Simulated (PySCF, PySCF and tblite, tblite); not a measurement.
# C₈H₁₁N: telling isomers apart by computed NMR, part 2 of 4

PySCF and tblite. Atoms count from 0. The steps go on from the part before.

## (6) Shieldings, isomer B, conformer 1: PBE0/pcSseg-1

Job settings and geometry (Å):

```
{"job": {"xc": "PBE0", "basis": "pcSseg-1", "kind": "nmr", "pop": false}, "charge": 0, "multiplicity": 1}
C     -2.045762    -0.151391     0.974117
C     -0.587078    -0.561792     0.783756
C     -0.378609    -1.347251    -0.525924
C     -0.003950    -0.310747    -1.596990
C      0.620159     0.830395    -0.826995
C      1.702841     0.444550     0.159838
C      2.674114     1.418896     0.499700
N      3.453644     2.212880     0.772797
C      0.276596     0.672829     0.615900
H     -2.680458    -1.030814     1.053728
H     -2.383595     0.446781     0.131281
H     -2.161589     0.436639     1.881919
H     -0.272614    -1.157017     1.647213
H      0.427857    -2.071458    -0.405330
H     -1.274511    -1.901597    -0.801070
H      0.669548    -0.727606    -2.347162
H     -0.894516     0.054415    -2.111994
H      0.684848     1.798125    -1.303552
H      2.090739    -0.566030     0.140179
H      0.077185     1.520872     1.255548
```

Output:

```text
coarse grid: 16576 points
cycle   1  E = -365.5860559071  dE =  1.422e+00  |g| = 5.047e-01  |ddm| = 4.080e+00
cycle   2  E = -365.4629527671  dE =  1.231e-01  |g| = 9.201e-01  |ddm| = 1.317e+00
cycle   3  E = -365.6463744971  dE = -1.834e-01  |g| = 1.695e-01  |ddm| = 8.845e-01
cycle   4  E = -365.6526414480  dE = -6.267e-03  |g| = 4.842e-02  |ddm| = 1.642e-01
cycle   5  E = -365.6531448861  dE = -5.034e-04  |g| = 1.369e-02  |ddm| = 6.346e-02
cycle   6  E = -365.6531884682  dE = -4.358e-05  |g| = 3.084e-03  |ddm| = 1.757e-02
cycle   7  E = -365.6531906263  dE = -2.158e-06  |g| = 7.324e-04  |ddm| = 3.155e-03
final grid: 159752 points
cycle   8  E = -365.7072236947  dE = -6.359e-05  |g| = 8.633e-03  |ddm| = 5.495e-02
cycle   9  E = -365.7072161636  dE =  7.531e-06  |g| = 1.039e-02  |ddm| = 1.834e-02
cycle  10  E = -365.7072429805  dE = -2.682e-05  |g| = 9.709e-04  |ddm| = 1.036e-02
cycle  11  E = -365.7072431897  dE = -2.092e-07  |g| = 2.893e-04  |ddm| = 1.369e-03
cycle  12  E = -365.7072432039  dE = -1.420e-08  |g| = 1.591e-04  |ddm| = 3.140e-04
cycle  13  E = -365.7072432086  dE = -4.630e-09  |g| = 6.045e-05  |ddm| = 1.653e-04
cycle  14  E = -365.7072432094  dE = -7.907e-10  |g| = 1.015e-05  |ddm| = 5.145e-05
converged SCF energy = -365.7072432094

GIAO shielding tensors (ppm)
atom      isotropic    diamagn.    paramagn.     s11        s22        s33       span
  0 C      163.910     246.764     -82.854    141.882    162.505    187.343     45.461
  1 C      148.081     243.372     -95.291    125.884    154.043    164.316     38.432
  2 C      156.960     248.996     -92.036    129.375    161.105    180.399     51.024
  3 C      158.126     244.412     -86.286    131.588    163.233    179.559     47.971
  4 C      155.613     251.539     -95.927    123.383    143.673    199.782     76.400
  5 C      181.490     255.149     -73.659    162.162    165.961    216.347     54.184
  6 C       60.938     257.378    -196.441    -58.595    -53.685    295.092    353.687
  7 N      -23.288     340.637    -363.925   -204.194   -174.476    308.805    512.999
  8 C      148.867     248.948    -100.081    118.018    131.902    196.682     78.664
  9 H       30.693      29.122       1.571     25.874     27.680     38.525     12.651
 10 H       30.814      30.597       0.217     26.143     30.125     36.174     10.031
 11 H       30.474      29.427       1.047     25.458     28.155     37.809     12.351
 12 H       29.514      31.005      -1.491     25.082     27.563     35.897     10.816
 13 H       30.390      31.044      -0.654     26.406     27.081     37.683     11.277
 14 H       30.510      30.850      -0.340     25.796     28.148     37.587     11.790
 15 H       29.842      28.850       0.992     24.983     27.062     37.483     12.500
 16 H       29.690      30.040      -0.350     24.875     26.876     37.321     12.446
 17 H       29.954      32.283      -2.330     23.769     27.131     38.960     15.191
 18 H       31.029      30.645       0.384     22.349     32.576     38.163     15.814
 19 H       30.225      33.084      -2.858     23.744     28.694     38.239     14.495
```

Wall time 32 s (1 thread of INTEL XEON PLATINUM 8581C at 2.10GHz, shared host); peak memory 0.99 GiB.

Key values: HOMO -8.17 eV, LUMO 0.79 eV; dipole 4.89 D.

## (7) Shieldings, isomer B, conformer 2: PBE0/pcSseg-1

Job settings and geometry (Å):

```
{"job": {"xc": "PBE0", "basis": "pcSseg-1", "kind": "nmr", "pop": false}, "charge": 0, "multiplicity": 1}
C     -1.813950     1.520081     0.002885
C     -0.850754     0.464557     0.531483
C     -1.251337    -0.962825     0.108386
C      0.054148    -1.753104    -0.075939
C      1.097643    -0.701619    -0.404208
C      1.678144     0.035921     0.783192
C      2.973121     0.600319     0.666173
N      4.016598     1.061256     0.560528
C      0.553263     0.637595    -0.030702
H     -2.820530     1.329671     0.367908
H     -1.833167     1.507260    -1.084830
H     -1.511344     2.511801     0.331770
H     -0.826696     0.532972     1.625015
H     -1.916440    -1.431933     0.832126
H     -1.777390    -0.909960    -0.846365
H      0.316869    -2.290326     0.838010
H     -0.033219    -2.485179    -0.877561
H      1.726407    -0.844867    -1.270986
H      1.449368    -0.335926     1.775815
H      0.764117     1.524983    -0.610257
```

Output:

```text
coarse grid: 16576 points
cycle   1  E = -365.5810841677  dE =  1.407e+00  |g| = 5.033e-01  |ddm| = 4.076e+00
cycle   2  E = -365.4592011682  dE =  1.219e-01  |g| = 9.161e-01  |ddm| = 1.323e+00
cycle   3  E = -365.6409922483  dE = -1.818e-01  |g| = 1.715e-01  |ddm| = 8.928e-01
cycle   4  E = -365.6474935756  dE = -6.501e-03  |g| = 4.540e-02  |ddm| = 1.631e-01
cycle   5  E = -365.6479333452  dE = -4.398e-04  |g| = 1.395e-02  |ddm| = 6.175e-02
cycle   6  E = -365.6479793138  dE = -4.597e-05  |g| = 2.931e-03  |ddm| = 1.808e-02
cycle   7  E = -365.6479812400  dE = -1.926e-06  |g| = 7.111e-04  |ddm| = 2.847e-03
final grid: 159752 points
cycle   8  E = -365.7021789967  dE = -5.727e-05  |g| = 8.906e-03  |ddm| = 4.935e-02
cycle   9  E = -365.7021712432  dE =  7.753e-06  |g| = 1.063e-02  |ddm| = 1.914e-02
cycle  10  E = -365.7021997432  dE = -2.850e-05  |g| = 1.033e-03  |ddm| = 1.093e-02
cycle  11  E = -365.7021999814  dE = -2.382e-07  |g| = 3.140e-04  |ddm| = 1.444e-03
cycle  12  E = -365.7021999947  dE = -1.324e-08  |g| = 2.062e-04  |ddm| = 3.548e-04
cycle  13  E = -365.7022000033  dE = -8.662e-09  |g| = 5.146e-05  |ddm| = 1.827e-04
cycle  14  E = -365.7022000039  dE = -5.705e-10  |g| = 7.934e-06  |ddm| = 4.728e-05
converged SCF energy = -365.7022000039

GIAO shielding tensors (ppm)
atom      isotropic    diamagn.    paramagn.     s11        s22        s33       span
  0 C      163.849     244.992     -81.143    151.105    155.130    185.312     34.207
  1 C      143.965     245.460    -101.495    120.638    143.417    167.839     47.200
  2 C      142.227     246.702    -104.475     98.860    156.337    171.484     72.624
  3 C      152.857     246.493     -93.636    125.904    154.336    178.333     52.429
  4 C      152.302     251.490     -99.188    110.621    146.180    200.105     89.484
  5 C      168.081     255.848     -87.767    145.198    151.036    208.009     62.811
  6 C       61.764     257.756    -195.992    -57.421    -52.529    295.243    352.665
  7 N      -23.031     340.685    -363.716   -201.374   -171.328    303.608    504.982
  8 C      146.003     247.964    -101.961    107.673    131.692    198.644     90.970
  9 H       30.508      28.387       2.120     25.775     27.788     37.960     12.185
 10 H       30.768      30.117       0.652     26.897     29.270     36.138      9.240
 11 H       30.168      28.936       1.232     25.241     27.958     37.305     12.064
 12 H       29.902      31.453      -1.551     25.571     29.125     35.011      9.440
 13 H       29.810      30.040      -0.231     24.797     27.640     36.992     12.195
 14 H       30.105      31.363      -1.258     24.549     30.281     35.485     10.936
 15 H       30.234      29.412       0.822     24.869     28.759     37.074     12.205
 16 H       29.486      29.806      -0.319     24.522     27.192     36.745     12.223
 17 H       29.787      32.518      -2.731     23.697     27.285     38.379     14.682
 18 H       31.221      30.866       0.355     23.662     32.165     37.837     14.175
 19 H       30.222      33.340      -3.118     23.830     29.178     37.658     13.827
```

It took 31 s on 1 thread of INTEL XEON PLATINUM 8581C at 2.10GHz, shared host; peak memory 1.1 GiB.

In short: HOMO -8.20 eV, LUMO 0.75 eV; dipole 4.80 D.

## (8) Boltzmann average, isomer B: properties at PBE0/pcSseg-1

Job settings and geometry (Å):

```
{"job": {"study": "conf", "smiles": "C[C@H]1CC[C@@H]2[C@@H](C#N)[C@@H]21", "search": {"seed": 157, "n_embed": 60, "ff_keep": 14, "window": 2.5, "nmax": 3, "temps": [250, 298.15, 350], "t_ref": 298.15, "order": 0.0005}, "level": {"nmr": {"xc": "PBE0", "basis": "pcSseg-1"}}, "kind": "conf"}, "charge": 0, "multiplicity": 1}
C     -2.045762    -0.151391     0.974117
C     -0.587078    -0.561792     0.783756
C     -0.378609    -1.347251    -0.525924
C     -0.003950    -0.310747    -1.596990
C      0.620159     0.830395    -0.826995
C      1.702841     0.444550     0.159838
C      2.674114     1.418896     0.499700
N      3.453644     2.212880     0.772797
C      0.276596     0.672829     0.615900
H     -2.680458    -1.030814     1.053728
H     -2.383595     0.446781     0.131281
H     -2.161589     0.436639     1.881919
H     -0.272614    -1.157017     1.647213
H      0.427857    -2.071458    -0.405330
H     -1.274511    -1.901597    -0.801070
H      0.669548    -0.727606    -2.347162
H     -0.894516     0.054415    -2.111994
H      0.684848     1.798125    -1.303552
H      2.090739    -0.566030     0.140179
H      0.077185     1.520872     1.255548
```

Output:

```text
conformer  sym    E(xTB)   E(DFT)   G(298.15 K)  weight  dipole/D
    1     C1      0.000    0.000    0.000   0.9957    4.888
    2     C1      2.047    3.411    3.224   0.0043    4.798

mean shielding (ppm) by class
class atoms           250 K   298.15 K      350 K
  0 C  0             163.91     163.91    163.909
  1 C  1            148.075    148.063    148.041
  2 C  2            156.938    156.896    156.817
  3 C  3            158.119    158.104    158.076
  4 C  4            155.608    155.598    155.581
  5 C  5             181.47    181.432     181.36
  6 C  6             60.939     60.941     60.946
  7 N  7            -23.288    -23.287    -23.286
  8 C  8            148.863    148.855     148.84
  9 H  9,10,11        30.66      30.66     30.659
 10 H  12            29.515     29.516     29.518
 11 H  13            30.389     30.388     30.385
 12 H  14             30.51     30.508     30.506
 13 H  15            29.843     29.844     29.846
 14 H  16             29.69     29.689     29.688
 15 H  17            29.953     29.953     29.952
 16 H  18             31.03      31.03     31.031
 17 H  19            30.225     30.225     30.225
```

The search (ETKDG and KDG, MMFF94s, GFN2-xTB) embedded 60 structures, kept 2 distinct ones after the force field and 2 after xTB; 2 were carried on (window 2.5 kcal/mol at the search's own energies). Energies: PBE0/pcSseg-1 with D3(BJ).

Conformer by conformer (298 K):

| no. | group | mirror pair | ΔE xTB | ΔE DFT | ΔG | weight (%) | μ (D) | A, B, C (GHz) |
| --- | --- | --- | --- | --- | --- | --- | --- | --- |
| 1 | C1 | no | 0.00 | 0.00 | 0.00 | 99.6 | 4.89 | 3.54, 1.08, 0.94 |
| 2 | C1 | no | 2.05 | 3.41 | 3.22 | 0.4 | 4.80 | 3.24, 1.10, 0.89 |

Energies in kcal/mol. ΔG holds xTB vibrations and rotation, symmetry numbers and mirror pairs.

Weights (%) by temperature:

| no. | 250 K | 298 K | 350 K |
| --- | --- | --- | --- |
| 1 | 99.9 | 99.6 | 99.0 |
| 2 | 0.1 | 0.4 | 1.0 |

How the weights hang on the way they are made:

| scheme | 1 | 2 | mean μ (D) |
| --- | --- | --- | --- |
| DFT free energy | 100 | 0 | 4.89 |
| DFT energy, symmetry counted | 100 | 0 | 4.89 |
| DFT energy alone | 100 | 0 | 4.89 |
| xTB energy, symmetry counted | 97 | 3 | 4.88 |
| xTB free energy | 96 | 4 | 4.88 |
| lowest conformer only | 100 | 0 | 4.89 |
| equal weights | 50 | 50 | 4.84 |
| conformers found from three starts alone | 0 | 100 | 4.80 |

Shifts against references run at the same level (15N NH3 267.7, 1H TMS 31.72, 13C TMS 186.9 ppm of shielding), by class of atoms, at 298 K:

| atoms | environment | no. 1 | no. 2 | average |
| --- | --- | --- | --- | --- |
| C6 | nitrile carbon | 126.0 | 125.2 | 126.0 |
| C1 | sp3 CH in a ring | 38.8 | 43.0 | 38.9 |
| C8 | three-membered-ring carbon | 38.1 | 40.9 | 38.1 |
| C4 | three-membered-ring carbon | 31.3 | 34.6 | 31.3 |
| C2 | sp3 CH2 in a ring | 30.0 | 44.7 | 30.0 |
| C3 | sp3 CH2 in a ring | 28.8 | 34.1 | 28.8 |
| C0 | methyl carbon | 23.0 | 23.1 | 23.0 |
| C5 | three-membered-ring carbon | 5.4 | 18.8 | 5.5 |
| H12 | hydrogen on an sp3 CH in a ring | 2.20 | 1.81 | 2.20 |
| H16 | hydrogen on an sp3 CH2 in a ring | 2.03 | 2.23 | 2.03 |
| H15 | hydrogen on an sp3 CH2 in a ring | 1.88 | 1.48 | 1.87 |
| H17 | hydrogen on a three-membered-ring carbon | 1.76 | 1.93 | 1.76 |
| H19 | hydrogen on a three-membered-ring carbon | 1.49 | 1.49 | 1.49 |
| H13 | hydrogen on an sp3 CH2 in a ring | 1.33 | 1.91 | 1.33 |
| H14 | hydrogen on an sp3 CH2 in a ring | 1.21 | 1.61 | 1.21 |
| H9, H10, H11 | hydrogen on a methyl carbon | 1.06 | 1.24 | 1.06 |
| H18 | hydrogen on a three-membered-ring carbon | 0.69 | 0.50 | 0.69 |
| N7 | nitrile nitrogen | 291.0 | 290.8 | 291.0 |

Effective distances for nuclear Overhauser effects, ⟨r⁻⁶⟩^(−1/6) over all pairs of two classes (Å): H13···H14 1.76; H15···H16 1.76; H13···H18 2.31; H12···H13 2.35; H13···H15 2.37; H14···H16 2.38; H16···H17 2.49; H9···H12 2.60.

## (9) GFN2-xTB relaxation, isomer C, conformer 1

Job settings and geometry (Å):

```
{"job": {"xc": "GFN2-xTB", "basis": "xTB", "kind": "relax"}, "charge": 0, "multiplicity": 1}
C     -1.368000     1.441900     1.012200
C     -0.768100     0.821500    -0.235900
C     -1.316400    -0.588700    -0.524900
C     -0.195400    -1.292000    -1.289300
C      1.070600    -0.684000    -0.749700
C      1.324800    -0.512900     0.722500
C      2.686000    -0.378900     1.179900
N      3.785500    -0.272600     1.558800
C      0.731100     0.608000    -0.095200
H     -0.945100     2.430700     1.205200
H     -1.201400     0.831700     1.902800
H     -2.461700     1.561900     0.894400
H     -0.952400     1.469100    -1.080400
H     -2.247300    -0.547800    -1.113200
H     -1.546000    -1.116200     0.404100
H     -0.223400    -2.379600    -1.104700
H     -0.277400    -1.104600    -2.353000
H      1.902100    -0.733900    -1.447100
H      0.678600    -1.038500     1.418300
H      1.318500     1.495600    -0.307800
```

Output:

```text
step      E/eV     max force
  0    -696.99397    2.807
  1    -696.93604    7.694
  2    -697.09454    1.070
  3    -697.11834    0.663
  4    -697.13658    0.371
  5    -697.16286    0.540
  6    -697.16778    0.238
  7    -697.17431    0.226
  8    -697.17885    0.357
  9    -697.18303    0.273
 10    -697.18562    0.142
 11    -697.18788    0.206
 12    -697.19003    0.265
 13    -697.19182    0.198
 14    -697.19289    0.070
 15    -697.19352    0.093
 16    -697.19400    0.083
 17    -697.19451    0.058
 18    -697.19510    0.068
 19    -697.19566    0.087
 20    -697.19605    0.076
 21    -697.19630    0.045
 22    -697.19653    0.043
 23    -697.19681    0.063
 24    -697.19714    0.070
 25    -697.19746    0.057
 26    -697.19773    0.037
 27    -697.19773    0.037
 28    -697.19785    0.032
 29    -697.19793    0.220
 30    -697.19814    0.104
 31    -697.19823    0.027
 32    -697.19830    0.027
 33    -697.19847    0.075
 34    -697.19856    0.065
 35    -697.19867    0.027
 36    -697.19876    0.029
 37    -697.19885    0.042
 38    -697.19892    0.036
 39    -697.19899    0.019
 40    -697.19906    0.032
 41    -697.19915    0.042
 42    -697.19923    0.034
 43    -697.19930    0.021
 44    -697.19937    0.019
 45    -697.19943    0.032
 46    -697.19949    0.029
 47    -697.19954    0.017
 48    -697.19960    0.024
 49    -697.19967    0.037
 50    -697.19972    0.031
 51    -697.19976    0.015
 52    -697.19979    0.013
 53    -697.19983    0.026
 54    -697.19987    0.027
 55    -697.19989    0.017
 56    -697.19990    0.007
 57    -697.19991    0.008
 58    -697.19991    0.011
 59    -697.19992    0.008
 60    -697.19992    0.006
 61    -697.19993    0.006
 62    -697.19993    0.008
 63    -697.19994    0.008
 64    -697.19995    0.007
 65    -697.19995    0.007
 66    -697.19996    0.011
 67    -697.19997    0.012
 68    -697.19998    0.007
 69    -697.19998    0.005
 70    -697.19999    0.005
 71    -697.19999    0.008
 72    -697.19999    0.005
 73    -697.19999    0.002
```

Gain 0.206 eV; displacement 0.08 Å root mean square.

## (10) Shieldings, isomer C, conformer 1: PBE0/pcSseg-1

Job settings and geometry (Å):

```
{"job": {"xc": "PBE0", "basis": "pcSseg-1", "kind": "nmr", "pop": false}, "charge": 0, "multiplicity": 1}
C     -1.341067     1.437271     1.045378
C     -0.762588     0.826997    -0.225891
C     -1.298004    -0.587363    -0.517261
C     -0.181767    -1.318183    -1.278061
C      1.096242    -0.646142    -0.827106
C      1.263532    -0.486305     0.669278
C      2.577400    -0.378059     1.188286
N      3.641575    -0.284974     1.602406
C      0.743320     0.652410    -0.184153
H     -0.940830     2.436372     1.202190
H     -1.091496     0.830662     1.913395
H     -2.423976     1.507112     0.973368
H     -0.996106     1.485516    -1.070115
H     -2.222489    -0.555467    -1.091535
H     -1.515898    -1.099484     0.421053
H     -0.184717    -2.390686    -1.078549
H     -0.292794    -1.174977    -2.354772
H      1.983020    -0.770117    -1.432314
H      0.579829    -1.006879     1.327354
H      1.361666     1.532972    -0.285986
```

Output:

```text
coarse grid: 16576 points
cycle   1  E = -365.5873052649  dE =  1.422e+00  |g| = 5.030e-01  |ddm| = 4.085e+00
cycle   2  E = -365.4686691494  dE =  1.186e-01  |g| = 9.083e-01  |ddm| = 1.307e+00
cycle   3  E = -365.6471421174  dE = -1.785e-01  |g| = 1.736e-01  |ddm| = 8.748e-01
cycle   4  E = -365.6537686914  dE = -6.627e-03  |g| = 4.624e-02  |ddm| = 1.675e-01
cycle   5  E = -365.6542265438  dE = -4.579e-04  |g| = 1.336e-02  |ddm| = 6.454e-02
cycle   6  E = -365.6542679146  dE = -4.137e-05  |g| = 2.972e-03  |ddm| = 1.798e-02
cycle   7  E = -365.6542698892  dE = -1.975e-06  |g| = 7.786e-04  |ddm| = 3.136e-03
final grid: 159752 points
cycle   8  E = -365.7080102488  dE = -6.922e-05  |g| = 8.679e-03  |ddm| = 5.313e-02
cycle   9  E = -365.7080039996  dE =  6.249e-06  |g| = 1.014e-02  |ddm| = 1.827e-02
cycle  10  E = -365.7080297451  dE = -2.575e-05  |g| = 1.034e-03  |ddm| = 1.051e-02
cycle  11  E = -365.7080299662  dE = -2.211e-07  |g| = 3.987e-04  |ddm| = 1.616e-03
cycle  12  E = -365.7080299905  dE = -2.433e-08  |g| = 2.281e-04  |ddm| = 4.343e-04
cycle  13  E = -365.7080300012  dE = -1.064e-08  |g| = 5.353e-05  |ddm| = 1.929e-04
cycle  14  E = -365.7080300018  dE = -6.243e-10  |g| = 9.325e-06  |ddm| = 5.511e-05
converged SCF energy = -365.7080300018

GIAO shielding tensors (ppm)
atom      isotropic    diamagn.    paramagn.     s11        s22        s33       span
  0 C      167.228     245.092     -77.864    152.031    162.063    187.589     35.557
  1 C      148.058     243.927     -95.870    122.250    159.226    162.696     40.445
  2 C      155.664     248.948     -93.284    127.452    156.821    182.720     55.269
  3 C      155.276     244.506     -89.230    128.784    163.964    173.080     44.297
  4 C      154.931     253.446     -98.516    123.255    141.680    199.858     76.603
  5 C      184.679     253.032     -68.353    162.376    170.519    221.142     58.766
  6 C       60.791     257.180    -196.389    -58.949    -53.759    295.079    354.028
  7 N      -22.936     340.728    -363.664   -204.908   -174.844    310.945    515.853
  8 C      149.202     248.954     -99.752    113.287    139.350    194.968     81.681
  9 H       30.300      28.840       1.460     25.591     27.554     37.756     12.165
 10 H       31.007      29.638       1.369     26.436     30.760     35.824      9.388
 11 H       30.491      28.424       2.067     25.503     27.770     38.199     12.696
 12 H       29.371      31.428      -2.057     25.600     26.579     35.934     10.334
 13 H       30.021      30.153      -0.132     25.129     27.570     37.365     12.236
 14 H       31.085      31.203      -0.119     27.623     28.897     36.734      9.111
 15 H       29.776      28.669       1.108     25.094     26.969     37.266     12.172
 16 H       29.720      29.693       0.028     24.336     27.050     37.776     13.440
 17 H       29.975      32.387      -2.412     23.482     27.281     39.163     15.681
 18 H       31.000      30.520       0.480     23.223     32.053     37.723     14.500
 19 H       30.013      32.838      -2.825     23.918     27.696     38.427     14.509
```

It took 33 s on 1 thread of INTEL XEON PLATINUM 8581C at 2.10GHz, shared host; peak memory 0.99 GiB.

In short: HOMO -8.19 eV, LUMO 0.85 eV; dipole 4.89 D.

[end of part 2 of 4]

Hardware used for the timed runs behind this: one thread of Intel Xeon Platinum 8581C. The machines were shared with other jobs.
